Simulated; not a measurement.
# An N vacancy in wurtzite BN, 95 atoms, charge 0

How high is the barrier for this jump? The start is relaxed, a band joins it to the far end, and PBEsol and HSE06 are the levels used.

All numbers are computed with an electronic-structure code (PAW, plane waves).

**1. The system as built**

95 atoms (48 B, 47 N); a = 7.623 Å, b = 8.802 Å, c = 8.407 Å, α = 90.00°, β = 90.00°, γ = 90.00°. All atoms were shaken off their sites by about 0.02 Å along each axis. Defect site 1: (0.500, 0.583, 0.438). Starting moments add up to 1 μB.

The runs, in order: (2) PBEsol relaxation at the single k point (¼, ¼, ¼), on 1 × NVIDIA GB200 with 8 threads of Arm Neoverse-V2; (3) HSE06 single point at the single k point (¼, ¼, ¼), on 1 × NVIDIA GB200 with 8 threads of Arm Neoverse-V2; (4) PBEsol band at the single k point (¼, ¼, ¼), on 1 × NVIDIA GB200 with 8 threads of Arm Neoverse-V2; (5) HSE06 single point at the single k point (¼, ¼, ¼), on 1 × NVIDIA GB200 with 8 threads of Arm Neoverse-V2.

**2. Relaxation of the positions (PBEsol)**

Contents of in.yaml:

```yaml
crystal:
  lattice:
    - [7.622990, 0.000000, 0.000000]
    - [0.000000, 8.802271, 0.000000]
    - [0.000000, 0.000000, 8.406582]
  atoms:
    - { symbol: B, position: [0.998321, 0.166748, 0.998585] }
    - { symbol: B, position: [0.999632, 0.168725, 0.504910] }
    - { symbol: B, position: [0.330533, 0.165619, 0.003744] }
    - { symbol: B, position: [0.336847, 0.164184, 0.502279] }
    - { symbol: B, position: [0.164983, 0.412139, 0.995715] }
    - { symbol: B, position: [0.165654, 0.421249, 0.500331] }
    - { symbol: B, position: [0.999656, 0.668049, 0.001753] }
    - { symbol: B, position: [0.999600, 0.663599, 0.500064] }
    - { symbol: B, position: [0.669421, 0.167854, 0.002711] }
    - { symbol: B, position: [0.665930, 0.170254, 0.502317] }
    - { symbol: B, position: [0.497526, 0.420051, 0.002368] }
    - { symbol: B, position: [0.505581, 0.420317, 0.503668], spin: 0.25 }
    - { symbol: B, position: [0.332884, 0.662895, 0.000095] }
    - { symbol: B, position: [0.329506, 0.669282, 0.502172], spin: 0.25 }
    - { symbol: B, position: [0.164946, 0.911398, 0.995700] }
    - { symbol: B, position: [0.166540, 0.919122, 0.504034] }
    - { symbol: B, position: [0.834279, 0.417890, 0.002092] }
    - { symbol: B, position: [0.832469, 0.417510, 0.498834] }
    - { symbol: B, position: [0.668059, 0.668699, 0.002916] }
    - { symbol: B, position: [0.667332, 0.665532, 0.503202], spin: 0.25 }
    - { symbol: B, position: [0.498237, 0.916288, 0.997010] }
    - { symbol: B, position: [0.502285, 0.915793, 0.497506] }
    - { symbol: B, position: [0.831267, 0.915512, 0.002571] }
    - { symbol: B, position: [0.832859, 0.915301, 0.497611] }
    - { symbol: B, position: [0.166917, 0.082126, 0.248294] }
    - { symbol: B, position: [0.167900, 0.081943, 0.749477] }
    - { symbol: B, position: [0.003919, 0.334666, 0.247187] }
    - { symbol: B, position: [0.999539, 0.337077, 0.746255] }
    - { symbol: B, position: [0.498583, 0.088094, 0.254763] }
    - { symbol: B, position: [0.501946, 0.082328, 0.751670] }
    - { symbol: B, position: [0.332976, 0.332021, 0.253425] }
    - { symbol: B, position: [0.335410, 0.329537, 0.753393] }
    - { symbol: B, position: [0.165445, 0.584713, 0.250907] }
    - { symbol: B, position: [0.163170, 0.581164, 0.748373] }
    - { symbol: B, position: [0.997371, 0.838188, 0.249628] }
    - { symbol: B, position: [0.000691, 0.830695, 0.751528] }
    - { symbol: B, position: [0.831861, 0.081058, 0.252064] }
    - { symbol: B, position: [0.837016, 0.081947, 0.747584] }
    - { symbol: B, position: [0.665235, 0.333794, 0.252394] }
    - { symbol: B, position: [0.666528, 0.335272, 0.749357] }
    - { symbol: B, position: [0.496188, 0.584549, 0.248334], spin: 0.25 }
    - { symbol: B, position: [0.502763, 0.580493, 0.750570] }
    - { symbol: B, position: [0.329478, 0.833661, 0.251102] }
    - { symbol: B, position: [0.335240, 0.835266, 0.750755] }
    - { symbol: B, position: [0.833537, 0.586091, 0.249459] }
    - { symbol: B, position: [0.833909, 0.582494, 0.748094] }
    - { symbol: B, position: [0.666977, 0.834842, 0.246413] }
    - { symbol: B, position: [0.667753, 0.831292, 0.749831] }
    - { symbol: N, position: [0.997923, 0.168134, 0.182328] }
    - { symbol: N, position: [0.001552, 0.169913, 0.689570] }
    - { symbol: N, position: [0.332471, 0.172424, 0.189806] }
    - { symbol: N, position: [0.337173, 0.163007, 0.690664] }
    - { symbol: N, position: [0.164528, 0.418271, 0.190753] }
    - { symbol: N, position: [0.170887, 0.416932, 0.687302] }
    - { symbol: N, position: [0.007726, 0.668917, 0.182316] }
    - { symbol: N, position: [0.002584, 0.669025, 0.688724] }
    - { symbol: N, position: [0.665519, 0.166274, 0.185415] }
    - { symbol: N, position: [0.663050, 0.166262, 0.684935] }
    - { symbol: N, position: [0.501029, 0.417301, 0.188195] }
    - { symbol: N, position: [0.497502, 0.418253, 0.686877] }
    - { symbol: N, position: [0.332055, 0.666810, 0.186359] }
    - { symbol: N, position: [0.336036, 0.672583, 0.687887] }
    - { symbol: N, position: [0.166876, 0.917251, 0.188525] }
    - { symbol: N, position: [0.164159, 0.917463, 0.686581] }
    - { symbol: N, position: [0.835655, 0.415876, 0.187885] }
    - { symbol: N, position: [0.831657, 0.418211, 0.686163] }
    - { symbol: N, position: [0.667724, 0.670592, 0.190659] }
    - { symbol: N, position: [0.667912, 0.665589, 0.690974] }
    - { symbol: N, position: [0.495841, 0.914491, 0.185050] }
    - { symbol: N, position: [0.498514, 0.916856, 0.691763] }
    - { symbol: N, position: [0.832690, 0.918886, 0.187255] }
    - { symbol: N, position: [0.834846, 0.923347, 0.692758] }
    - { symbol: N, position: [0.170171, 0.084308, 0.439528] }
    - { symbol: N, position: [0.165696, 0.081745, 0.939909] }
    - { symbol: N, position: [0.997999, 0.337873, 0.437604] }
    - { symbol: N, position: [0.997951, 0.331156, 0.938204] }
    - { symbol: N, position: [0.502510, 0.081874, 0.436782] }
    - { symbol: N, position: [0.500250, 0.081895, 0.939191] }
    - { symbol: N, position: [0.333939, 0.335117, 0.443266] }
    - { symbol: N, position: [0.330873, 0.333771, 0.936240] }
    - { symbol: N, position: [0.168537, 0.578948, 0.438416] }
    - { symbol: N, position: [0.165647, 0.585820, 0.934489] }
    - { symbol: N, position: [0.994696, 0.831695, 0.435762] }
    - { symbol: N, position: [0.996189, 0.831422, 0.935527] }
    - { symbol: N, position: [0.837981, 0.088801, 0.437214] }
    - { symbol: N, position: [0.835771, 0.077853, 0.938465] }
    - { symbol: N, position: [0.666242, 0.332203, 0.438787] }
    - { symbol: N, position: [0.665933, 0.331679, 0.942885] }
    - { symbol: N, position: [0.501275, 0.583357, 0.939183] }
    - { symbol: N, position: [0.334239, 0.835828, 0.439189] }
    - { symbol: N, position: [0.332538, 0.836650, 0.935362] }
    - { symbol: N, position: [0.829479, 0.585365, 0.437504] }
    - { symbol: N, position: [0.829166, 0.587252, 0.933164] }
    - { symbol: N, position: [0.668631, 0.833767, 0.438262] }
    - { symbol: N, position: [0.662477, 0.834757, 0.935181] }
  symmetry: { detect: false }
kpoints:
  mp_grid: { grid: [1, 1, 1], shift: [0.25, 0.25, 0.25] }
hamiltonian:
  xc: pbesol
magnetization:
  spin_polarized: true
scf:
  occupations: { method: fermi_dirac, width: 0.01 }
relax:
  f_tol: 0.03
  max_steps: 80
  escape_saddle: false
  adjacent_minimum: "off"
output:
  forces: true
  eigenvalues: true
  populations: true
```

Started as:

```bash
dft run in.yaml --threads 8 --pin off --max-ram 118750MiB --runs-dir r --events-out ev --progress --plain --backend cuda --devices 0, --max-vram 170GiB
```

The log of this run was not kept. Its report gave:

```
                           item             value
                    plane waves             11009
                       k points                 1
                          bands               285
                      electrons               379
SCF iterations of the last step                 7
               free energy (eV)       -25236.0756
        E at zero smearing (eV)       -25236.0756
              Fermi energy (eV)            15.059
             magnetisation (μB)             1.000
           largest force (eV/Å)  0.019 on atom 14
```

Wall time 4.8 s (1 × NVIDIA GB200 with 8 threads of Arm Neoverse-V2, shared host); peak host memory 1.9 GiB.

The walk:

```csv
accepted step,energy change (eV),largest force component (eV/Å),SCF cycles
1,0.000,2.926,15
2,-1.675,1.236,6
3,-2.152,0.269,5
4,-2.165,0.073,6
5,-2.166,0.049,7
6,-2.167,0.018,7
```

Largest shifts, less the median shift:

| atom | shift (Å) | dx | dy | dz |
| --- | --- | --- | --- | --- |
| N55 | 0.093 | -0.081 | -0.014 | 0.044 |
| B14 | 0.089 | 0.040 | -0.029 | -0.074 |
| N72 | 0.073 | -0.013 | -0.059 | -0.041 |
| N62 | 0.071 | -0.001 | -0.060 | -0.038 |
| B41 | 0.069 | -0.049 | 0.031 | -0.038 |
| N85 | 0.066 | -0.042 | -0.051 | 0.007 |
| B20 | 0.064 | 0.017 | -0.041 | 0.046 |
| B15 | 0.064 | 0.007 | 0.054 | 0.034 |

Neighbours of the vacant site, before and after:

```
atom  before (Å)  after (Å)  own shift (Å)
 B14       1.599      1.526          0.091
 B12       1.539      1.563          0.041
 B20       1.567      1.581          0.065
 B41       1.592      1.632          0.068
 N79       2.526      2.486          0.056
 N94       2.552      2.493          0.060
 N62       2.570      2.520          0.072
 N81       2.527      2.525          0.047
```

At the single k point (¼, ¼, ¼) the filled levels end at 14.660 eV and the empty ones begin at 15.457 eV, a spacing of 0.80 eV.

Largest Löwdin moments: B41 +0.41, B20 +0.19, B12 +0.16, B14 +0.03.

[end of part 1 of 3]
